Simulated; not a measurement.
# CaMoO4: a trial structure relaxed, part 2 of 2

Where does CaMoO4 go from the start given, zircon type (I4_1/amd, No. 141)?

DFT PBE, scalar-relativistic, plane waves, PAW.

### Step 4. The relaxation

Input file input.yaml:

```yaml
crystal:
  lattice:
    - [-3.7149200296, 3.7149200296, 3.3295735408]
    - [3.7149200296, -3.7149200296, 3.3295735408]
    - [3.7149200296, 3.7149200296, -3.3295735408]
  atoms:
    - { symbol: Ca, position: [0.25, 0.75, 0.5] }
    - { symbol: Ca, position: [0.5, 0.5, 0.0] }
    - { symbol: Mo, position: [0.75, 0.25, 0.5] }
    - { symbol: Mo, position: [0.0, 0.0, 0.0] }
    - { symbol: O, position: [0.1027989402, 0.4145911068, 0.6882078334] }
    - { symbol: O, position: [0.1645911068, 0.9763832734, 0.8117921666] }
    - { symbol: O, position: [0.7263832734, 0.4145911068, 0.3117921666] }
    - { symbol: O, position: [0.1645911068, 0.3527989402, 0.1882078334] }
    - { symbol: O, position: [0.6472010598, 0.8354088932, 0.8117921666] }
    - { symbol: O, position: [0.5854088932, 0.8972010598, 0.3117921666] }
    - { symbol: O, position: [0.0236167266, 0.8354088932, 0.1882078334] }
    - { symbol: O, position: [0.5854088932, 0.2736167266, 0.6882078334] }
basis:
  ecutwfc: 420
kpoints:
  mp_grid: { grid: [6, 6, 6] }
hamiltonian:
  xc: pbe
scf:
  occupations: { method: gaussian, width: 0.02 }
output:
  forces: true
  stress: true
  eigenvalues: true
relax:
  adjacent_minimum: "off"
  f_tol: 0.01
  max_steps: 80
  cell: { stress_tol: 0.05 }
```

Run with:

```sh
$ dft run input.yaml --threads 1 --pin off --max-ram 2560MiB --backend cpu --events-out ev --progress --plain --runs-dir out
```

The program printed:

```text
Warning: RAYON_NUM_THREADS=1 ignored (pool sized by the plan → 1); use --threads N
Engine: dft, aarch64-unknown-linux-gnu
Pseudopotentials: kind: paw
Pseudopotential: Ca, paw, valence charge 10, recommended cutoff 420 eV (normal), Ca.paw
Pseudopotential: Mo, paw, valence charge 14, recommended cutoff 420 eV (normal), Mo.paw
Pseudopotential: O, paw, valence charge 6, recommended cutoff 420 eV (normal), O.paw
Functional definition: PBE
  parameter kappa = 0.804
  parameter beta = 0.06672455060314922
  exchange = pbe_x(kappa = kappa, mu = beta*pi^2/3)
  correlation = pbe_c(beta = beta)
Crystal: 12 atoms, lattice volume = 183.801 Å³
Basis set: ecut = 420 eV, 3611 PW (Γ), exchange–correlation on 90×90×90 points (8 copies of the dense FFT grid, shifted against one another)
Bands: 60, of which v1, the nominal top of the filled ones, is band 48 counted from 1 (47 counted from 0)
Symmetry: 16 space group operations
Space group: I41/amd (ITA 141), of the structure as read, at distance tolerance 5.7e-5 Å
k-points: 30 of 216
Non-local potential: Ca, projectors of the file, l = 0: 3, l = 1: 2, l = 2: 2
Non-local potential: Mo, projectors of the file, l = 0: 3, l = 1: 2, l = 2: 2, l = 3: 1
Non-local potential: O, projectors of the file, l = 0: 2, l = 1: 2, l = 2: 1
PAW form: soft (Blöchl's): semilocal exchange-correlation on the pseudo side does not see the compensation charge
PAW one-centre angular grid: Ca, 110 points (default); XC on 64 Gauss nodes
PAW one-centre angular grid: Mo, 590 points (default); XC on 64 Gauss nodes
PAW one-centre angular grid: O, 110 points (default); XC on 64 Gauss nodes
Initial density: superposition of atomic densities (neutral atoms: chi_scale 0, normalization atom), corrected by the library's trained network
Initial wavefunctions: pseudopotential atomic-orbital guess
Functional: x = pbe(κ = 0.804, μ = 0.2195149727645171), c = pbe(β = 0.06672455060314922)
SCF iter   1: F=—  HF=-18096.007530 eV  |F-HF|=—  |Δ(HF+E_count)|=         —  Δρ=1.67e-3  dr2=5.91e-3  ethr=1.77e-3  ⟨swp⟩=8.1  Hψ=7815  notcnv=0  defer=2
preconditioner: auto → Resta (q_TF=auto, 2.448 Å⁻¹)  ε∞=4.3  [insulator: Δε(μ)=3.728 eV  Ē_g=13.230 eV  σ=0.020 eV  W_gap=1.00  n_scr=46 (ndim 8)  ℏωp=23.9 eV  f_vac=0.099  D(μ)=0.00/eV (n_scr^D=0)  ε∞_Penn≈4.3]
SCF iter   2: F=—  HF=-18096.009157 eV  |F-HF|=—  |Δ(HF+E_count)|=   1.63e-3  Δρ=1.12e-3  dr2=1.76e-3  ethr=6.16e-6  ⟨swp⟩=2.0  Hψ=3508  notcnv=0  defer=234
SCF iter   3: F=—  HF=-18096.009202 eV  |F-HF|=—  |Δ(HF+E_count)|=   4.48e-5  Δρ=5.07e-4  dr2=2.54e-4  ethr=1.84e-6  ⟨swp⟩=2.0  Hψ=2175  notcnv=0  defer=234
SCF iter   4: F=—  HF=-18096.009557 eV  |F-HF|=—  |Δ(HF+E_count)|=   3.56e-4  Δρ=9.59e-5  dr2=1.45e-5  ethr=2.65e-7  ⟨swp⟩=2.0  Hψ=2251  notcnv=0  defer=234
SCF iter   5: F=—  HF=-18096.009782 eV  |F-HF|=—  |Δ(HF+E_count)|=   2.25e-4  Δρ=3.13e-5  dr2=2.25e-6  ethr=1.51e-8  ⟨swp⟩=2.1  Hψ=2309  notcnv=0  defer=234
SCF iter   6: F=-18096.009784 eV  HF=-18096.009784 eV  |F-HF|=7.55e-8  |Δ(HF+E_count)|=   1.73e-6  Δρ=5.60e-6  dr2=8.71e-8  ethr=1.04e-10  ⟨swp⟩=10.4  Hψ=9229  notcnv=0
SCF 1 converged in 6 iterations: F = -18096.009784 eV  dr2 = 8.71e-8
relax step   1: F+E_penalty+E_count = -18096.00978421 eV  Δ(F+E_penalty+E_count) = +0.000e0 eV  max|allowed force component| = 2.685e-3 eV/Å  Δτ_max = 0.0000 Å  P = +0.226 GPa  Ω = 183.801 Å³  (6 SCF iters, dr2 threshold 1.00e-7 eV, accepted)
Crystal: 12 atoms, lattice volume = 184.509 Å³
Basis set: ecut = 420 eV, 3627 PW (Γ), exchange–correlation on 90×90×90 points (8 copies of the dense FFT grid, shifted against one another)
Initial density: handed on by an earlier stage of this run
Initial wavefunctions: those handed on with the density
iter 1 solved again at ethr=1.61e-6 eV; its pass at ethr=3.10e-3 eV (dr2=1.55e-3 eV) is discarded
SCF iter   1: F=—  HF=-18096.007959 eV  |F-HF|=—  |Δ(HF+E_count)|=         —  Δρ=6.02e-4  dr2=1.46e-3  ethr=1.61e-6  ⟨swp⟩=2.6  Hψ=6777  notcnv=0
preconditioner: auto → Resta (q_TF=auto, 2.447 Å⁻¹)  ε∞=4.2  [insulator: Δε(μ)=3.746 eV  Ē_g=13.231 eV  σ=0.020 eV  W_gap=1.00  n_scr=46 (ndim 8)  ℏωp=23.8 eV  f_vac=0.101  D(μ)=0.00/eV (n_scr^D=0)  ε∞_Penn≈4.2]
SCF iter   2: F=—  HF=-18096.007750 eV  |F-HF|=—  |Δ(HF+E_count)|=   2.09e-4  Δρ=4.36e-4  dr2=3.67e-4  ethr=1.53e-6  ⟨swp⟩=2.0  Hψ=2324  notcnv=0
SCF iter   3: F=—  HF=-18096.007679 eV  |F-HF|=—  |Δ(HF+E_count)|=   7.02e-5  Δρ=1.43e-4  dr2=9.23e-5  ethr=3.82e-7  ⟨swp⟩=2.0  Hψ=2416  notcnv=0
SCF iter   4: F=—  HF=-18096.007859 eV  |F-HF|=—  |Δ(HF+E_count)|=   1.79e-4  Δρ=4.74e-5  dr2=1.12e-5  ethr=9.61e-8  ⟨swp⟩=2.8  Hψ=2895  notcnv=0
SCF iter   5: F=—  HF=-18096.007856 eV  |F-HF|=—  |Δ(HF+E_count)|=   2.64e-6  Δρ=1.26e-5  dr2=5.62e-7  ethr=1.17e-8  ⟨swp⟩=2.0  Hψ=2483  notcnv=0
SCF iter   6: F=-18096.007857 eV  HF=-18096.007856 eV  |F-HF|=3.63e-8  |Δ(HF+E_count)|=   2.42e-7  Δρ=3.10e-6  dr2=2.48e-8  ethr=1.47e-10  ⟨swp⟩=8.1  Hψ=7880  notcnv=0
SCF 2 converged in 6 iterations: F = -18096.007857 eV  dr2 = 2.48e-8
relax step   2: F+E_penalty+E_count = -18096.00785650 eV  Δ(F+E_penalty+E_count) = +1.928e-3 eV  max|allowed force component| = 5.294e-3 eV/Å  Δτ_max = 0.0020 Å  P = -0.040 GPa  Ω = 184.509 Å³  energy of the carried Pulay correction = -2.275e-3 eV  (6 SCF iters, dr2 threshold 1.41e-7 eV, accepted)
Crystal: 12 atoms, lattice volume = 184.366 Å³
iter 1 solved again at ethr=6.49e-8 eV; its pass at ethr=3.10e-3 eV (dr2=6.24e-5 eV) is discarded
SCF iter   1: F=—  HF=-18096.008185 eV  |F-HF|=—  |Δ(HF+E_count)|=         —  Δρ=1.24e-4  dr2=5.97e-5  ethr=6.49e-8  ⟨swp⟩=2.5  Hψ=6860  notcnv=0
preconditioner: auto → Resta (q_TF=auto, 2.447 Å⁻¹)  ε∞=4.2  [insulator: Δε(μ)=3.753 eV  Ē_g=13.240 eV  σ=0.020 eV  W_gap=1.00  n_scr=46 (ndim 8)  ℏωp=23.8 eV  f_vac=0.101  D(μ)=0.00/eV (n_scr^D=0)  ε∞_Penn≈4.2]
SCF iter   2: F=—  HF=-18096.008187 eV  |F-HF|=—  |Δ(HF+E_count)|=   2.17e-6  Δρ=8.70e-5  dr2=1.43e-5  ethr=6.21e-8  ⟨swp⟩=2.0  Hψ=2263  notcnv=0
SCF iter   3: F=—  HF=-18096.008379 eV  |F-HF|=—  |Δ(HF+E_count)|=   1.91e-4  Δρ=4.22e-5  dr2=5.87e-6  ethr=1.49e-8  ⟨swp⟩=2.0  Hψ=2678  notcnv=0
SCF iter   4: F=—  HF=-18096.008377 eV  |F-HF|=—  |Δ(HF+E_count)|=   1.35e-6  Δρ=1.05e-5  dr2=3.61e-7  ethr=6.12e-9  ⟨swp⟩=2.5  Hψ=2520  notcnv=0
SCF iter   5: F=-18096.008377 eV  HF=-18096.008377 eV  |F-HF|=1.05e-8  |Δ(HF+E_count)|=   5.31e-8  Δρ=3.42e-6  dr2=2.42e-8  ethr=2.74e-11  ⟨swp⟩=6.3  Hψ=8766  notcnv=0
SCF 3 converged in 5 iterations: F = -18096.008377 eV  dr2 = 2.42e-8
relax step   3: F+E_penalty+E_count = -18096.00837713 eV  Δ(F+E_penalty+E_count) = -5.206e-4 eV  max|allowed force component| = 2.966e-3 eV/Å  Δτ_max = 0.0007 Å  P = -0.004 GPa  Ω = 184.366 Å³  energy of the carried Pulay correction = -1.826e-3 eV  (5 SCF iters, dr2 threshold 2.63e-8 eV, accepted)
Initial wavefunctions: pseudopotential atomic-orbital guess (no wavefunctions were taken with the density)
iter 1 solved again at ethr=1.51e-7 eV; its pass at ethr=3.10e-3 eV (dr2=1.45e-4 eV) is discarded
SCF iter   1: F=—  HF=-18096.009863 eV  |F-HF|=—  |Δ(HF+E_count)|=         —  Δρ=6.35e-5  dr2=3.44e-7  ethr=1.51e-7  ⟨swp⟩=3.6  Hψ=12658  notcnv=0  defer=1
preconditioner: auto → Resta (q_TF=auto, 2.447 Å⁻¹)  ε∞=4.2  [insulator: Δε(μ)=3.752 eV  Ē_g=13.239 eV  σ=0.020 eV  W_gap=1.00  n_scr=46 (ndim 8)  ℏωp=23.8 eV  f_vac=0.101  D(μ)=0.00/eV (n_scr^D=0)  ε∞_Penn≈4.2]
SCF iter   2: F=—  HF=-18096.010197 eV  |F-HF|=—  |Δ(HF+E_count)|=   3.34e-4  Δρ=3.20e-5  dr2=1.41e-7  ethr=3.58e-10  ⟨swp⟩=2.0  Hψ=3237  notcnv=0
SCF iter   3: F=—  HF=-18096.010233 eV  |F-HF|=—  |Δ(HF+E_count)|=   3.60e-5  Δρ=1.39e-5  dr2=4.93e-8  ethr=1.47e-10  ⟨swp⟩=2.0  Hψ=2432  notcnv=0
SCF iter   4: F=—  HF=-18096.010241 eV  |F-HF|=—  |Δ(HF+E_count)|=   7.42e-6  Δρ=1.47e-6  dr2=1.58e-9  ethr=5.14e-11  ⟨swp⟩=2.0  Hψ=2456  notcnv=0
SCF iter   5: F=—  HF=-18096.010241 eV  |F-HF|=—  |Δ(HF+E_count)|=   5.60e-8  Δρ=4.85e-7  dr2=4.23e-10  ethr=1.65e-12  ⟨swp⟩=2.0  Hψ=2517  notcnv=0
SCF iter   6: F=-18096.010241 eV  HF=-18096.010241 eV  |F-HF|=2.91e-11  |Δ(HF+E_count)|=   6.62e-9  Δρ=6.89e-8  dr2=4.89e-12  ethr=1.00e-12  ⟨swp⟩=6.1  Hψ=6286  notcnv=0
SCF 4 converged in 6 iterations: F = -18096.010241 eV  dr2 = 4.89e-12
relax step   4: F+E_penalty+E_count = -18096.01024088 eV  Δ(F+E_penalty+E_count) = -1.864e-3 eV  max|allowed force component| = 2.934e-3 eV/Å  Δτ_max = 0.0000 Å  P = +0.014 GPa  Ω = 184.366 Å³  stress off target by 1.68e-2 GPa  SCF on the basis re-selected at this cell (its energy is not comparable with the rows above)  (6 SCF iters)
basis re-selected at this cell: Δ(F+E_penalty+E_count) = -1.864e-3 eV, ΔP = +0.018 GPa vs the last step (what re-selecting the basis moved, of the pressure what is left beyond the Pulay correction that the steps carried, after the strain that the cell walked since its last selection, with what the two solves' SCF thresholds leave and, on support functions, any second-order correction that the steps lacked; it is no measure of the basis error at this ecutwfc). This SCF's stress stands 1.68e-2 GPa from its target on what of the cell is left free (relax.cell.stress_tol is 5.00e-2 GPa) and its largest allowed force component is 2.93e-3 eV/Å (relax.f_tol is 1.00e-2 eV/Å): within both
SCF converged after 6 iterations
Free energy (F): -18096.010241 eV
Harris-Foulkes:  -18096.010241 eV  (|F-HF|=2.91e-11)
Internal energy: -18096.010241 eV  (E = F + TS)
E sigma→0 (E₀):  -18096.010241 eV
Fermi energy:    6.361681 eV
--- Per-component energies (eV) ---
  E_band       = -943.961824
  E_kinetic    = 2827.086329
  E_local      = -7876.042603  (includes V_loc(G=0)·N_el)
  E_nonlocal   = 791.343836
  E_hartree    = 2780.155010
  E_xc         = -1228.439922
  E_vxc        = -1548.259673  (∫ρ·V_xc dr)
  E_paw        = -9380.270358  (= ΣΔE_a)
  E_vpaw       = -698.419434  (= ΣTr[D̂ρ^β])
  E_aug_tail   = 0.019759  (compensation charges beyond the density's cutoff)
  E_ewald      = -6009.862292
  E_smearing   = -0.000000  (= −TS)
  E_closure    = -0.000000  (closes the sum)
  Σ components = -18096.010241   (vs F -18096.010241, Δ=0.00e0)
--- Forces (eV/Å), atoms counted from 1 ---
  atom   1  Ca     0.00000000     0.00000000     0.00000000
  atom   2  Ca    -0.00000000    -0.00000000     0.00000000
  atom   3  Mo     0.00000000     0.00000000     0.00000000
  atom   4  Mo     0.00000000     0.00000000     0.00000000
  atom   5  O      0.00000000    -0.00293375     0.00133579
  atom   6  O      0.00293375     0.00000000     0.00133579
  atom   7  O      0.00000000     0.00293375     0.00133579
  atom   8  O     -0.00293375    -0.00000000     0.00133579
  atom   9  O      0.00000000     0.00293375    -0.00133579
  atom  10  O      0.00293375     0.00000000    -0.00133579
  atom  11  O     -0.00000000    -0.00293375    -0.00133579
  atom  12  O     -0.00293375    -0.00000000    -0.00133579
  max |Σ_I F_I| component: 6.51e-18 eV/Å
--- Stress (GPa, compression-positive) ---
        0.016845       0.000000       0.000000
        0.000000       0.016845      -0.000000
        0.000000       0.000000       0.007468
  P = ⅓ Tr σ = 0.0137 GPa (0.137 kbar)
--- Band table (eV; the first three rows and the last of 30) ---
  k-point 0: bands = ["-55.9741", "-55.9734", "-33.0245", "-33.0166", "-30.3796", "-30.3795", "-30.2427", "-30.2427", "-30.2350", "-30.2350", "-14.2179", "-14.2179", "-14.1884", "-14.1166", "-14.0608", "-14.0608", "-11.8181", "-11.3533", "-11.0916", "-11.0916", "-10.9733", "-10.9733", "-10.9673", "-10.9330", "0.5431", "0.8053", "0.9003", "0.9003", "1.0301", "1.4215", "1.5129", "1.5129", "1.6967", "1.8222", "2.1607", "2.6685", "2.6685", "2.8071", "2.8792", "3.5142", "3.5142", "3.7651", "4.1312", "4.3262", "4.3262", "4.3719", "4.3719", "4.4857", "8.2376", "8.8523", "9.0250", "9.0893", "9.6359", "10.1407", "10.7093", "10.7093", "10.9511", "11.4206", "11.4206", "12.6466"]
  k-point 1: bands = ["-55.9740", "-55.9734", "-33.0240", "-33.0171", "-30.3796", "-30.3795", "-30.2422", "-30.2422", "-30.2355", "-30.2355", "-14.2299", "-14.2112", "-14.1604", "-14.1391", "-14.0767", "-14.0527", "-11.7598", "-11.3455", "-11.1224", "-11.1073", "-11.0347", "-11.0180", "-10.9263", "-10.8816", "0.5876", "0.8269", "0.8563", "0.8966", "1.1730", "1.2757", "1.3634", "1.4044", "1.6262", "2.0548", "2.1151", "2.6658", "2.7563", "2.9028", "2.9855", "3.5510", "3.5845", "3.7834", "4.0939", "4.2521", "4.2588", "4.2722", "4.3481", "4.4605", "8.3484", "8.8433", "9.0274", "9.0599", "9.7244", "10.3948", "10.5882", "10.6050", "10.9913", "11.2062", "11.2910", "12.5966"]
  k-point 2: bands = ["-55.9739", "-55.9735", "-33.0226", "-33.0186", "-30.3796", "-30.3795", "-30.2407", "-30.2407", "-30.2369", "-30.2369", "-14.2311", "-14.1908", "-14.1785", "-14.1160", "-14.1149", "-14.0537", "-11.6080", "-11.3382", "-11.1533", "-11.1465", "-11.1272", "-11.1039", "-10.8673", "-10.8401", "0.7077", "0.8016", "0.9180", "0.9992", "1.0159", "1.1663", "1.1937", "1.4260", "1.4414", "1.9569", "2.3678", "2.6610", "2.9651", "3.0651", "3.2202", "3.6155", "3.7697", "3.7960", "3.9770", "4.0016", "4.1008", "4.1646", "4.3134", "4.3815", "8.6098", "8.8460", "8.9100", "9.0780", "9.9738", "10.4348", "10.4742", "10.6851", "10.8587", "10.9938", "11.1986", "12.5244"]
  k-point 29: bands = ["-55.9737", "-55.9737", "-33.0206", "-33.0206", "-30.3795", "-30.3795", "-30.2438", "-30.2438", "-30.2340", "-30.2340", "-14.2260", "-14.2260", "-14.1556", "-14.1556", "-14.0538", "-14.0538", "-11.5483", "-11.5483", "-11.0665", "-11.0665", "-10.9989", "-10.9989", "-10.9900", "-10.9900", "0.6945", "0.6945", "0.8008", "0.8008", "1.2390", "1.2390", "1.5020", "1.5020", "1.8063", "1.8063", "2.6228", "2.6228", "3.0511", "3.0511", "3.1317", "3.1317", "3.8427", "3.8427", "3.8826", "3.8826", "4.0001", "4.0001", "4.1899", "4.1899", "8.8845", "8.8845", "9.1119", "9.1119", "10.2293", "10.2293", "10.5557", "10.5557", "11.3637", "11.3637", "11.9911", "11.9911"]
--- Relaxed structure (3 steps of the walk, 3 accepted, 1 SCFs on fresh bases) ---
  F+E_penalty+E_count = -18096.01024088 eV   max|allowed force component| = 2.934e-3 eV/Å   (the final SCF, on the basis selected at the relaxed cell)
  cell:  # Å, volume = 184.3657 Å³
    - [-3.719369710875363, 3.719369710875363, 3.3318195794419054]
    - [3.719369710875363, -3.719369710875363, 3.3318195794419054]
    - [3.719369710875363, 3.719369710875363, -3.3318195794419054]
  atoms:
    - { symbol: Ca, position: [0.25, 0.7500000000000001, 0.5000000000000001] }
    - { symbol: Ca, position: [0.5, 0.5, -4.8641790574526845e-21] }
    - { symbol: Mo, position: [0.7500000000000001, 0.25, 0.5000000000000001] }
    - { symbol: Mo, position: [2.168599476478217e-20, 2.229401714696375e-20, -4.8641790574525995e-21] }
    - { symbol: O, position: [0.10253123643773009, 0.414487009020088, 0.6880442274176424] }
    - { symbol: O, position: [0.16448700902008795, 0.9764427816024458, 0.8119557725823578] }
    - { symbol: O, position: [0.7264427816024455, 0.41448700902008784, 0.3119557725823578] }
    - { symbol: O, position: [0.1644870090200879, 0.3525312364377301, 0.18804422741764218] }
    - { symbol: O, position: [0.64746876356227, 0.8355129909799124, 0.8119557725823578] }
    - { symbol: O, position: [0.5855129909799122, 0.8974687635622699, 0.3119557725823578] }
    - { symbol: O, position: [0.02355721839755448, 0.8355129909799124, 0.18804422741764237] }
    - { symbol: O, position: [0.5855129909799123, 0.27355721839755437, 0.6880442274176424] }
```

It took 86 s on 1 thread of Arm Neoverse V2, shared host; peak memory 0.57 GiB.

Step by step:

```csv
step,energy from step 1 (eV/cell),largest force component (eV/Å),pressure (GPa),volume (Å³)
1,0.0000,0.0027,0.23,183.80
2,0.0019,0.0053,-0.04,184.51
3,0.0014,0.0030,0.00,184.37
4,-0.0005,0.0029,0.01,184.37
```

Step 1 is the start. Step 4 repeats the geometry before it on a plane-wave basis chosen anew for that cell, so its energy need not be comparable with the rows above.

Lengths and angles in the start's conventional setting:

|  | before | after | change |
| --- | --- | --- | --- |
| a (Å) | 7.430 | 7.439 | +0.1 % |
| b (Å) | 7.430 | 7.439 | +0.1 % |
| c (Å) | 6.659 | 6.664 | +0.1 % |
| volume (Å³/atom) | 15.32 | 15.36 | +0.3 % |
| shortest distance (Å) | 1.777 | 1.777 | 0.0 % |
| space group (0.01 Å) | I4_1/amd | I4_1/amd | same |

Forces and stress were held to the start's 16 operations: a distortion of lower symmetry was not tested.

### Step 5. Results

This closing draws on all 2 parts. Changes of volume or cell count from the first structure of part 1.

Formation energies count from the elements, computed with the same settings in runs not shown here.

```
                          quantity                                                                      value
               cell (conventional)  a = 7.439 Å, b = 7.439 Å, c = 6.664 Å, α = 90.00°, β = 90.00°, γ = 90.00°
                       space group                                                         I4_1/amd (No. 141)
                            volume                                                              15.36 Å³/atom
                   gap on the mesh                                                                    3.75 eV
formation energy from the elements                                                             -2.541 eV/atom
```

**Reading.** The space group stayed I4_1/amd, and from the first guess the volume went from 13.09 to 15.36 Å³/atom. With -2.54 eV/atom it lies under the elements, which doesn't yet make it stable against other compounds of them.

The gaps are Kohn-Sham values of a semilocal functional, not quasiparticle or optical gaps. Such gaps usually fall short of the measured ones.
